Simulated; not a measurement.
# Zr2Al3N: a trial structure relaxed, part 3 of 4

Aim: relax a trial structure of Zr2Al3N and see where it ends.

DFT PBE, scalar-relativistic, plane waves, PAW. The steps go on from the part before.

### Step 5. Full relaxation

The end of the coarse run is made exact in the group found at a tolerance of 0.06 Å and reduced to its primitive cell.

input.yaml reads:

```yaml
crystal:
  lattice:
    - [4.5610678532, 0.0, 0.0]
    - [-2.2805339266, 3.9500006293, 0.0]
    - [0.0, 0.0, 5.8315674006]
  atoms:
    - { symbol: Zr, position: [0.3333333333, 0.6666666667, 0.6456434174] }
    - { symbol: Zr, position: [0.6666666667, 0.3333333333, 0.6456434174] }
    - { symbol: Al, position: [0.3333333333, 0.6666666667, 0.1619187837] }
    - { symbol: Al, position: [0.6666666667, 0.3333333333, 0.1619187837] }
    - { symbol: Al, position: [0.0, 0.0, 0.973555672] }
    - { symbol: "N", position: [0.0, 0.0, 0.6533248559] }
basis:
  ecutwfc: 420
kpoints:
  mp_grid: { grid: [12, 12, 6] }
hamiltonian:
  xc: pbe
scf:
  occupations: { method: gaussian, width: 0.1 }
output:
  forces: true
  stress: true
  eigenvalues: true
  write_density: true
  write_potential: true
  elf: true
  volumetric_format: npy
relax:
  adjacent_minimum: "off"
  f_tol: 0.01
  max_steps: 80
  cell: { stress_tol: 0.05 }
```

Command:

```
> dft run input.yaml --threads 1 --pin off --max-ram 2560MiB --backend cpu --events-out ev --progress --plain --runs-dir out
```

The program printed:

```text
Warning: RAYON_NUM_THREADS=1 ignored (pool sized by the plan → 1); use --threads N
[... 10 set-up lines as earlier in the session ...]
Crystal: 6 atoms, lattice volume = 105.063 Å³
Basis set: ecut = 420 eV, 2101 PW (Γ), exchange–correlation on 64×64×80 points (8 copies of the dense FFT grid, shifted against one another)
Bands: 25, of which v1, the nominal top of the filled ones, is band 19 counted from 1 (18 counted from 0)
[... 1 set-up line as earlier in the session ...]
Space group: P6mm (ITA 183), of the structure as read, at distance tolerance 4.7e-5 Å
k-points: 76 of 864 (time reversal used)
[... 10 set-up lines as earlier in the session ...]
SCF iter   1: F=—  HF=-10362.204609 eV  |F-HF|=—  |Δ(HF+E_count)|=         —  Δρ=1.34e-2  dr2=3.31e-1  ethr=1.77e-3  ⟨swp⟩=6.1  Hψ=9266  notcnv=0
preconditioner: auto → Kerker (q_TF=auto, 2.303 Å⁻¹)  [metal: Δε(μ)=0.014 eV  Ē_g=5.765 eV  σ=0.100 eV  W_gap=0.08  n_scr=22 (ndim 8)  ℏωp=17.0 eV  f_vac=0.000  D(μ)=3.25/eV (n_scr^D=22)]
SCF iter   2: F=—  HF=-10362.167321 eV  |F-HF|=—  |Δ(HF+E_count)|=   3.73e-2  Δρ=6.61e-3  dr2=8.27e-2  ethr=8.72e-4  ⟨swp⟩=1.0  Hψ=2509  notcnv=0
SCF iter   3: F=—  HF=-10362.154932 eV  |F-HF|=—  |Δ(HF+E_count)|=   1.24e-2  Δρ=9.64e-4  dr2=1.05e-3  ethr=2.18e-4  ⟨swp⟩=2.2  Hψ=2347  notcnv=0
SCF iter   4: F=—  HF=-10362.154916 eV  |F-HF|=—  |Δ(HF+E_count)|=   1.65e-5  Δρ=2.64e-4  dr2=1.18e-4  ethr=2.75e-6  ⟨swp⟩=2.4  Hψ=2595  notcnv=0
SCF iter   5: F=—  HF=-10362.154910 eV  |F-HF|=—  |Δ(HF+E_count)|=   5.49e-6  Δρ=8.21e-5  dr2=1.12e-5  ethr=3.11e-7  ⟨swp⟩=2.4  Hψ=2578  notcnv=0
SCF iter   6: F=—  HF=-10362.154868 eV  |F-HF|=—  |Δ(HF+E_count)|=   4.20e-5  Δρ=3.04e-5  dr2=2.00e-6  ethr=2.93e-8  ⟨swp⟩=2.0  Hψ=2650  notcnv=0  defer=42
SCF iter   7: F=—  HF=-10362.154868 eV  |F-HF|=—  |Δ(HF+E_count)|=   1.78e-7  Δρ=9.40e-6  dr2=1.39e-7  ethr=5.28e-9  ⟨swp⟩=2.0  Hψ=2469  notcnv=0  defer=42
SCF iter   8: F=-10362.154868 eV  HF=-10362.154868 eV  |F-HF|=1.28e-9  |Δ(HF+E_count)|=   1.52e-8  Δρ=1.66e-6  dr2=4.21e-9  ethr=2.63e-10  ⟨swp⟩=12.4  Hψ=12500  notcnv=0
SCF 1 converged in 8 iterations: F = -10362.154868 eV  dr2 = 4.21e-9
relax step   1: F+E_penalty+E_count = -10362.15486840 eV  Δ(F+E_penalty+E_count) = +0.000e0 eV  max|allowed force component| = 3.781e-2 eV/Å  Δτ_max = 0.0000 Å  P = +0.088 GPa  Ω = 105.063 Å³  (8 SCF iters, dr2 threshold 1.00e-7 eV, accepted)
Crystal: 6 atoms, lattice volume = 104.794 Å³
Basis set: ecut = 420 eV, 2065 PW (Γ), exchange–correlation on 64×64×80 points (8 copies of the dense FFT grid, shifted against one another)
[... 2 set-up lines as earlier in the session ...]
iter 1 solved again at ethr=1.38e-5 eV; its pass at ethr=3.10e-3 eV (dr2=5.24e-3 eV) is discarded
SCF iter   1: F=—  HF=-10362.156516 eV  |F-HF|=—  |Δ(HF+E_count)|=         —  Δρ=1.42e-3  dr2=5.83e-3  ethr=1.38e-5  ⟨swp⟩=2.1  Hψ=10083  notcnv=0
preconditioner: auto → Kerker (q_TF=auto, 2.304 Å⁻¹)  [metal: Δε(μ)=0.009 eV  Ē_g=5.666 eV  σ=0.100 eV  W_gap=0.05  n_scr=22 (ndim 8)  ℏωp=17.0 eV  f_vac=0.000  D(μ)=3.46/eV (n_scr^D=22)]
SCF iter   2: F=—  HF=-10362.155643 eV  |F-HF|=—  |Δ(HF+E_count)|=   8.73e-4  Δρ=8.08e-4  dr2=2.09e-3  ethr=1.38e-5  ⟨swp⟩=1.0  Hψ=1902  notcnv=0
SCF iter   3: F=—  HF=-10362.155148 eV  |F-HF|=—  |Δ(HF+E_count)|=   4.95e-4  Δρ=1.09e-4  dr2=2.17e-5  ethr=5.50e-6  ⟨swp⟩=2.0  Hψ=2551  notcnv=0
SCF iter   4: F=—  HF=-10362.155136 eV  |F-HF|=—  |Δ(HF+E_count)|=   1.19e-5  Δρ=2.83e-5  dr2=1.54e-6  ethr=5.71e-8  ⟨swp⟩=2.1  Hψ=2633  notcnv=0
iter 5 did not close the SCF: its close was put off for the readings that it lacked (scf_convergence_deferred on its scf_iter line)
SCF iter   5: F=-10362.155136 eV  HF=-10362.155136 eV  |F-HF|=2.77e-8  |Δ(HF+E_count)|=   2.23e-7  Δρ=8.62e-6  dr2=1.76e-7  ethr=4.05e-9  ⟨swp⟩=2.2  Hψ=2490  notcnv=0
SCF iter   6: F=-10362.155136 eV  HF=-10362.155136 eV  |F-HF|=2.74e-9  |Δ(HF+E_count)|=  7.00e-10  Δρ=2.85e-6  dr2=1.59e-8  ethr=4.63e-10  ⟨swp⟩=6.7  Hψ=11667  notcnv=0
SCF 2 converged in 6 iterations: F = -10362.155136 eV  dr2 = 1.59e-8
relax step   2: F+E_penalty+E_count = -10362.15513611 eV  Δ(F+E_penalty+E_count) = -2.677e-4 eV  max|allowed force component| = 5.349e-2 eV/Å  Δτ_max = 0.0105 Å  P = +0.234 GPa  Ω = 104.794 Å³  energy of the carried Pulay correction = +2.130e-4 eV  (6 SCF iters, dr2 threshold 4.22e-7 eV, accepted)
Crystal: 6 atoms, lattice volume = 105.170 Å³
iter 1 solved again at ethr=7.13e-6 eV; its pass at ethr=3.10e-3 eV (dr2=2.71e-3 eV) is discarded
SCF iter   1: F=—  HF=-10362.156596 eV  |F-HF|=—  |Δ(HF+E_count)|=         —  Δρ=9.26e-4  dr2=2.86e-3  ethr=7.13e-6  ⟨swp⟩=2.6  Hψ=9940  notcnv=0
preconditioner: auto → Kerker (q_TF=auto, 2.303 Å⁻¹)  [metal: Δε(μ)=0.001 eV  Ē_g=5.659 eV  σ=0.100 eV  W_gap=0.01  n_scr=22 (ndim 8)  ℏωp=17.0 eV  f_vac=0.000  D(μ)=3.43/eV (n_scr^D=22)]
SCF iter   2: F=—  HF=-10362.156182 eV  |F-HF|=—  |Δ(HF+E_count)|=   4.13e-4  Δρ=5.12e-4  dr2=1.05e-3  ethr=7.13e-6  ⟨swp⟩=1.0  Hψ=1902  notcnv=0
SCF iter   3: F=—  HF=-10362.155931 eV  |F-HF|=—  |Δ(HF+E_count)|=   2.52e-4  Δρ=7.60e-5  dr2=1.73e-5  ethr=2.76e-6  ⟨swp⟩=2.0  Hψ=2536  notcnv=0
SCF iter   4: F=—  HF=-10362.155926 eV  |F-HF|=—  |Δ(HF+E_count)|=   5.45e-6  Δρ=2.67e-5  dr2=1.30e-6  ethr=4.55e-8  ⟨swp⟩=2.0  Hψ=2602  notcnv=0
iter 5 did not close the SCF: its close was put off for the readings that it lacked (scf_convergence_deferred on its scf_iter line)
SCF iter   5: F=-10362.155925 eV  HF=-10362.155925 eV  |F-HF|=2.75e-9  |Δ(HF+E_count)|=   9.44e-8  Δρ=8.07e-6  dr2=1.44e-7  ethr=3.42e-9  ⟨swp⟩=2.3  Hψ=2527  notcnv=0
SCF iter   6: F=-10362.155925 eV  HF=-10362.155925 eV  |F-HF|=2.12e-9  |Δ(HF+E_count)|=   2.30e-8  Δρ=2.47e-6  dr2=1.23e-8  ethr=3.79e-10  ⟨swp⟩=6.7  Hψ=11580  notcnv=0
SCF 3 converged in 6 iterations: F = -10362.155925 eV  dr2 = 1.23e-8
relax step   3: F+E_penalty+E_count = -10362.15592545 eV  Δ(F+E_penalty+E_count) = -7.893e-4 eV  max|allowed force component| = 1.905e-2 eV/Å  Δτ_max = 0.0065 Å  P = -0.054 GPa  Ω = 105.170 Å³  energy of the carried Pulay correction = -8.456e-5 eV  (6 SCF iters, dr2 threshold 6.00e-7 eV, accepted)
Crystal: 6 atoms, lattice volume = 105.090 Å³
iter 1 solved again at ethr=7.42e-7 eV; its pass at ethr=3.10e-3 eV (dr2=2.82e-4 eV) is discarded
SCF iter   1: F=—  HF=-10362.156127 eV  |F-HF|=—  |Δ(HF+E_count)|=         —  Δρ=4.45e-4  dr2=2.80e-4  ethr=7.42e-7  ⟨swp⟩=1.7  Hψ=8816  notcnv=0
preconditioner: auto → Kerker (q_TF=auto, 2.303 Å⁻¹)  [metal: Δε(μ)=0.003 eV  Ē_g=5.661 eV  σ=0.100 eV  W_gap=0.02  n_scr=22 (ndim 8)  ℏωp=17.0 eV  f_vac=0.000  D(μ)=3.42/eV (n_scr^D=22)]
SCF iter   2: F=—  HF=-10362.156091 eV  |F-HF|=—  |Δ(HF+E_count)|=   3.68e-5  Δρ=2.27e-4  dr2=9.68e-5  ethr=7.37e-7  ⟨swp⟩=1.0  Hψ=1901  notcnv=0
SCF iter   3: F=—  HF=-10362.156043 eV  |F-HF|=—  |Δ(HF+E_count)|=   4.80e-5  Δρ=2.89e-5  dr2=1.73e-6  ethr=2.55e-7  ⟨swp⟩=2.0  Hψ=2453  notcnv=0
SCF iter   4: F=—  HF=-10362.156043 eV  |F-HF|=—  |Δ(HF+E_count)|=   2.83e-7  Δρ=8.04e-6  dr2=1.71e-7  ethr=4.54e-9  ⟨swp⟩=2.0  Hψ=2523  notcnv=0
iter 5 did not close the SCF: its close was put off for the readings that it lacked (scf_convergence_deferred on its scf_iter line)
SCF iter   5: F=-10362.156043 eV  HF=-10362.156043 eV  |F-HF|=2.53e-9  |Δ(HF+E_count)|=   1.39e-8  Δρ=3.00e-6  dr2=1.87e-8  ethr=4.51e-10  ⟨swp⟩=2.0  Hψ=2530  notcnv=0
SCF iter   6: F=-10362.156043 eV  HF=-10362.156043 eV  |F-HF|=2.31e-10  |Δ(HF+E_count)|=   1.72e-9  Δρ=9.31e-7  dr2=1.55e-9  ethr=4.91e-11  ⟨swp⟩=5.9  Hψ=10444  notcnv=0
SCF 4 converged in 6 iterations: F = -10362.156043 eV  dr2 = 1.55e-9
relax step   4: F+E_penalty+E_count = -10362.15604290 eV  Δ(F+E_penalty+E_count) = -1.175e-4 eV  max|allowed force component| = 1.347e-2 eV/Å  Δτ_max = 0.0044 Å  P = +0.016 GPa  Ω = 105.090 Å³  energy of the carried Pulay correction = -2.173e-5 eV  (6 SCF iters, dr2 threshold 2.27e-8 eV, accepted)
Crystal: 6 atoms, lattice volume = 105.100 Å³
iter 1 solved again at ethr=6.41e-8 eV; its pass at ethr=3.10e-3 eV (dr2=2.44e-5 eV) is discarded
SCF iter   1: F=—  HF=-10362.156078 eV  |F-HF|=—  |Δ(HF+E_count)|=         —  Δρ=1.36e-4  dr2=2.43e-5  ethr=6.41e-8  ⟨swp⟩=2.4  Hψ=9401  notcnv=0
preconditioner: auto → Kerker (q_TF=auto, 2.303 Å⁻¹)  [metal: Δε(μ)=0.002 eV  Ē_g=5.661 eV  σ=0.100 eV  W_gap=0.01  n_scr=22 (ndim 8)  ℏωp=17.0 eV  f_vac=0.000  D(μ)=3.42/eV (n_scr^D=22)]
SCF iter   2: F=—  HF=-10362.156055 eV  |F-HF|=—  |Δ(HF+E_count)|=   2.23e-5  Δρ=7.02e-5  dr2=7.86e-6  ethr=6.39e-8  ⟨swp⟩=1.1  Hψ=1910  notcnv=0
SCF iter   3: F=—  HF=-10362.156056 eV  |F-HF|=—  |Δ(HF+E_count)|=   1.28e-7  Δρ=8.97e-6  dr2=1.30e-7  ethr=2.07e-8  ⟨swp⟩=2.1  Hψ=2363  notcnv=0
SCF iter   4: F=—  HF=-10362.156056 eV  |F-HF|=—  |Δ(HF+E_count)|=   2.58e-8  Δρ=2.33e-6  dr2=1.43e-8  ethr=3.42e-10  ⟨swp⟩=2.2  Hψ=2556  notcnv=0
iter 5 did not close the SCF: its close was put off for the readings that it lacked (scf_convergence_deferred on its scf_iter line)
SCF iter   5: F=-10362.156056 eV  HF=-10362.156056 eV  |F-HF|=1.22e-10  |Δ(HF+E_count)|=   1.69e-9  Δρ=7.77e-7  dr2=1.12e-9  ethr=3.75e-11  ⟨swp⟩=2.0  Hψ=2504  notcnv=0
SCF iter   6: F=-10362.156056 eV  HF=-10362.156056 eV  |F-HF|=2.55e-11  |Δ(HF+E_count)|=  9.09e-11  Δρ=2.63e-7  dr2=1.55e-10  ethr=2.96e-12  ⟨swp⟩=5.0  Hψ=9576  notcnv=0
SCF 5 converged in 6 iterations: F = -10362.156056 eV  dr2 = 1.55e-10
relax step   5: F+E_penalty+E_count = -10362.15605556 eV  Δ(F+E_penalty+E_count) = -1.266e-5 eV  max|allowed force component| = 1.673e-3 eV/Å  Δτ_max = 0.0018 Å  P = +0.001 GPa  Ω = 105.100 Å³  energy of the carried Pulay correction = -2.931e-5 eV  (6 SCF iters, dr2 threshold 1.13e-8 eV, accepted)
[... 1 set-up line as earlier in the session ...]
iter 1 solved again at ethr=2.24e-7 eV; its pass at ethr=3.10e-3 eV (dr2=8.51e-5 eV) is discarded
SCF iter   1: F=—  HF=-10362.156068 eV  |F-HF|=—  |Δ(HF+E_count)|=         —  Δρ=1.26e-5  dr2=3.51e-8  ethr=2.24e-7  ⟨swp⟩=3.1  Hψ=14473  notcnv=0
eigensolver tolerance schedule: the retry pair's looser diagonalisation over-reported the residual by 2419.56 of it (diagonalisation noise at 0.21 of the residual, at the tolerance the schedule requests for it); recorded, not acted on — ethr = c·dr2/N_el stays at c = 1.0e-1
SCF iter   2: F=—  HF=-10362.156050 eV  |F-HF|=—  |Δ(HF+E_count)|=   1.78e-5  Δρ=6.65e-6  dr2=7.83e-9  ethr=9.25e-11  ⟨swp⟩=3.4  Hψ=4145  notcnv=0
SCF iter   3: F=—  HF=-10362.156050 eV  |F-HF|=—  |Δ(HF+E_count)|=   2.88e-8  Δρ=3.84e-6  dr2=2.88e-9  ethr=2.06e-11  ⟨swp⟩=1.0  Hψ=1902  notcnv=0
SCF iter   4: F=—  HF=-10362.156050 eV  |F-HF|=—  |Δ(HF+E_count)|=   1.40e-8  Δρ=2.86e-7  dr2=6.95e-11  ethr=7.58e-12  ⟨swp⟩=2.0  Hψ=2676  notcnv=0
iter 5 did not close the SCF: its close was put off for the readings that it lacked (scf_convergence_deferred on its scf_iter line)
SCF iter   5: F=-10362.156050 eV  HF=-10362.156050 eV  |F-HF|=3.64e-12  |Δ(HF+E_count)|=  1.27e-11  Δρ=9.21e-8  dr2=8.80e-12  ethr=1.00e-12  ⟨swp⟩=1.0  Hψ=1900  notcnv=0
iter 6 did not close the SCF: its close was put off for the readings that it lacked (scf_convergence_deferred on its scf_iter line)
SCF iter   6: F=-10362.156050 eV  HF=-10362.156050 eV  |F-HF|=1.82e-12  |Δ(HF+E_count)|=  1.82e-12  Δρ=3.43e-8  dr2=1.03e-12  ethr=1.00e-12  ⟨swp⟩=1.0  Hψ=1900  notcnv=0
iter 7 did not close the SCF: its close was put off for the readings that it lacked (scf_convergence_deferred on its scf_iter line)
SCF iter   7: F=-10362.156050 eV  HF=-10362.156050 eV  |F-HF|=0.00e0  |Δ(HF+E_count)|=  1.82e-12  Δρ=6.32e-9  dr2=3.64e-14  ethr=1.00e-12  ⟨swp⟩=1.0  Hψ=1900  notcnv=0
iter 8 did not close the SCF: its close was put off for the readings that it lacked (scf_convergence_deferred on its scf_iter line)
SCF iter   8: F=-10362.156050 eV  HF=-10362.156050 eV  |F-HF|=3.64e-12  |Δ(HF+E_count)|=  1.82e-12  Δρ=2.01e-9  dr2=3.60e-15  ethr=1.00e-12  ⟨swp⟩=1.0  Hψ=1900  notcnv=0
SCF iter   9: F=-10362.156050 eV  HF=-10362.156050 eV  |F-HF|=0.00e0  |Δ(HF+E_count)|=  3.64e-12  Δρ=5.62e-10  dr2=4.31e-16  ethr=1.00e-12  ⟨swp⟩=2.0  Hψ=5475  notcnv=0
SCF 6 converged in 9 iterations: F = -10362.156050 eV  dr2 = 4.31e-16
relax step   6: F+E_penalty+E_count = -10362.15604978 eV  Δ(F+E_penalty+E_count) = +5.779e-6 eV  max|allowed force component| = 1.726e-3 eV/Å  Δτ_max = 0.0000 Å  P = +0.000 GPa  Ω = 105.100 Å³  stress off target by 8.01e-3 GPa  SCF on the basis re-selected at this cell (its energy is not comparable with the rows above)  (9 SCF iters)
basis re-selected at this cell: Δ(F+E_penalty+E_count) = +5.779e-6 eV, ΔP = -0.000 GPa vs the last step (what re-selecting the basis moved, of the pressure what is left beyond the Pulay correction that the steps carried, after the strain that the cell walked since its last selection, with what the two solves' SCF thresholds leave and, on support functions, any second-order correction that the steps lacked; it is no measure of the basis error at this ecutwfc). This SCF's stress stands 8.01e-3 GPa from its target on what of the cell is left free (relax.cell.stress_tol is 5.00e-2 GPa) and its largest allowed force component is 1.73e-3 eV/Å (relax.f_tol is 1.00e-2 eV/Å): within both
SCF converged after 9 iterations
Free energy (F): -10362.156050 eV
Harris-Foulkes:  -10362.156050 eV  (|F-HF|=0.00e0)
Internal energy: -10362.138937 eV  (E = F + TS)
E sigma→0 (E₀):  -10362.147493 eV
Entropy (-TS):   -0.017113 eV (-2.852 meV/atom)
Fermi energy:    10.126690 eV
--- Per-component energies (eV) ---
  E_band       = -224.260347
  E_kinetic    = 865.263521
  E_local      = -2433.778254  (includes V_loc(G=0)·N_el)
  E_nonlocal   = 241.602187
  E_hartree    = 919.288646
  E_xc         = -501.798514
  E_vxc        = -544.190723  (∫ρ·V_xc dr)
  E_paw        = -7438.225467  (= ΣΔE_a)
  E_vpaw       = -191.734502  (= ΣTr[D̂ρ^β])
  E_aug_tail   = 0.000131  (compensation charges beyond the density's cutoff)
  E_ewald      = -2014.491187
  E_smearing   = -0.017113  (= −TS)
  E_closure    = 0.000000  (closes the sum)
  Σ components = -10362.156050   (vs F -10362.156050, Δ=0.00e0)
--- Forces (eV/Å), atoms counted from 1 ---
  atom   1  Zr    -0.00000000     0.00000000    -0.00004166
  atom   2  Zr     0.00000000    -0.00000000    -0.00004166
  atom   3  Al    -0.00000000     0.00000000    -0.00009809
  atom   4  Al     0.00000000    -0.00000000    -0.00009809
  atom   5  Al    -0.00000000     0.00000000     0.00172200
  atom   6  N     -0.00000000     0.00000000    -0.00146854
  max |Σ_I F_I| component: 2.60e-5 eV/Å
--- Stress (GPa, compression-positive) ---
       -0.003291      -0.000000      -0.000000
        0.000000      -0.003291       0.000000
       -0.000000       0.000000       0.008007
  P = ⅓ Tr σ = 0.0005 GPa (0.005 kbar)
--- Band table (eV; the first three rows and the last of 76) ---
  k-point 0: bands = ["-38.9206", "-38.3428", "-17.6749", "-17.6749", "-16.8817", "-16.3725", "-16.0823", "-16.0823", "-4.1862", "1.4466", "5.6710", "5.8655", "5.8655", "9.2415", "9.2672", "9.2672", "9.7006", "9.7006", "9.8091", "10.4396", "10.5508", "10.5508", "10.6328", "11.7234", "11.7234"]
  k-point 1: bands = ["-38.9206", "-38.3428", "-17.6748", "-17.6748", "-16.8823", "-16.3728", "-16.0823", "-16.0823", "-4.1814", "1.4706", "5.7259", "5.8760", "5.8760", "8.5299", "8.8376", "8.8376", "9.9923", "10.3041", "10.3041", "10.3399", "10.3452", "10.3452", "11.4019", "11.7355", "11.7355"]
  k-point 2: bands = ["-38.9206", "-38.3428", "-17.6748", "-17.6748", "-16.8836", "-16.3734", "-16.0823", "-16.0823", "-4.1718", "1.5193", "5.8976", "5.8976", "5.9093", "7.5675", "8.4700", "8.4700", "10.0401", "10.0401", "10.3387", "10.5311", "11.0657", "11.0657", "11.8041", "11.8041", "12.1984"]
  k-point 75: bands = ["-38.6386", "-38.6386", "-17.9234", "-16.8847", "-16.8847", "-16.6318", "-16.6318", "-15.7970", "-3.9356", "4.0265", "4.3224", "4.3224", "6.3031", "6.3031", "7.7352", "8.4928", "8.4928", "9.1506", "9.9471", "9.9471", "10.1142", "11.1112", "11.1112", "11.7423", "13.8349"]
--- Relaxed structure (5 steps of the walk, 5 accepted, 1 SCFs on fresh bases) ---
  F+E_penalty+E_count = -10362.15604978 eV   max|allowed force component| = 1.726e-3 eV/Å   (the final SCF, on the basis selected at the relaxed cell)
  cell:  # Å, volume = 105.0998 Å³
    - [4.570024665041082, -4.964316001472239e-34, -6.2053950018402984e-34]
    - [-2.285012332520541, 3.9577574558470463, 4.714906414553353e-34]
    - [-3.1735707834284297e-34, -9.520712350285292e-34, 5.810776318964413]
  atoms:
    - { symbol: Zr, position: [0.3333333333333333, 0.6666666666666666, 0.6460581559401535] }
    - { symbol: Zr, position: [0.6666666666666666, 0.3333333333333333, 0.6460581559401535] }
    - { symbol: Al, position: [0.3333333333333333, 0.6666666666666666, 0.16109048697190156] }
    - { symbol: Al, position: [0.6666666666666666, 0.3333333333333333, 0.16109048697190156] }
    - { symbol: Al, position: [-3.188698083891804e-35, -9.819261513608744e-36, 0.9746227743959085] }
    - { symbol: N, position: [2.680979785239594e-35, 6.534887834918909e-35, 0.653084869879981] }
```

Run time: 2.3 min. Hardware: 1 thread of Arm Neoverse V2, shared host; peak memory 0.46 GiB.

Relaxation path:

```
step  energy from step 1 (eV/cell)  largest force component (eV/Å)  pressure (GPa)  volume (Å³)
   1                        0.0000                          0.0378            0.09       105.06
   2                       -0.0003                          0.0535            0.23       104.79
   3                       -0.0011                          0.0191           -0.05       105.17
   4                       -0.0012                          0.0135            0.02       105.09
   5                       -0.0012                          0.0017            0.00       105.10
   6                       -0.0012                          0.0017            0.00       105.10
```

Step 1 is the start. Step 6 repeats the geometry before it on a plane-wave basis chosen anew for that cell, so its energy need not be comparable with the rows above.

|  | before | after | change |
| --- | --- | --- | --- |
| a (Å) | 4.561 | 4.570 | +0.2 % |
| b (Å) | 4.561 | 4.570 | +0.2 % |
| c (Å) | 5.832 | 5.811 | -0.4 % |
| volume (Å³/atom) | 17.51 | 17.52 | 0.0 % |
| shortest distance (Å) | 1.867 | 1.868 | +0.1 % |
| space group (0.01 Å) | P6mm | P6mm | same |

Forces and stress were held to the start's 12 operations: a distortion of lower symmetry was not tested.

Density in a lattice plane of the grid's cell (edges 4.57 and 4.57 Å, at 0.646 of the third edge), which holds Zr and N.

Ten even steps from ' ' (0.21 e/Å³) to '@' (3.99 e/Å³):
```
%%**==::                              ..::==##%%
++--..            ..........          ..::==++**
::..          ..--======--::          ....::----
          ..::++##%%%%##++::..          ........
        ..--**%%@@@@@@%%**--..                  
        ::**@@@@%%%%@@%%++::                    
      ..==%%@@%%##@@@@##--..                    
      ::**@@@@@@@@@@##==..                      
    ..--++%%@@@@%%**--..        ..::::::::..    
    ..::==++**++==::..      ..::==++**++==::..  
      ..::::::::..        ..--**%%@@@@%%++--..  
                        ..==##@@@@@@@@@@**::    
                      ..--##@@@@##%%@@%%==..    
                      ::++%%@@%%%%@@@@**::      
                    ..--**%%@@@@@@%%**--..      
  ........          ..::++##%%%%##++::..        
::----::....          ::--======--..          ..
++**++==::..          ..........            ..--
%%%%##==::..                              ::==**
@@%%**--..                              ..--**%%
```
Columns run along the first of these edges and rows up along the second, over one cell in 24 and 20 even steps from the bottom left corner. Atoms in the plane (fractional): Zr at (0.33, 0.67), Zr at (0.67, 0.33), N at (0.00, 0.00).

ELF in the same plane.

Ten even steps from '0' (0.10) to '9' (0.79):
```
369985211111110013689963
899852112455431013699987
997411257898863013689999
863113699999973113578999
431137997679973112456665
210379951269962112222222
101699610379841011000001
003799645898510011222110
013799999974101245666420
013689998631013689998631
002466654210147999999731
001122211001589854699730
110000011014897301699610
222222221126996215997301
456665421137997679973113
899987531137999999631136
999998631036889875211479
878999631013455421125899
336998631001111111258996
027997421000000012479972
```
Columns run along the first of these edges and rows up along the second, over one cell in 24 and 20 even steps from the bottom left corner. Atoms in the plane (fractional): Zr at (0.33, 0.67), Zr at (0.67, 0.33), N at (0.00, 0.00).

Both are smooth fields of the valence electrons: close to the nuclei they are not physical.

Maxima of ELF outside the ion cores: 0.89 on the N–Al line, 0.9 Å from N; 0.88 beside N, off the lines to its neighbours, 0.7 Å from N; 0.79 beside Al, off the lines to its neighbours, 1.1 Å from Al.

[end of part 3 of 4]
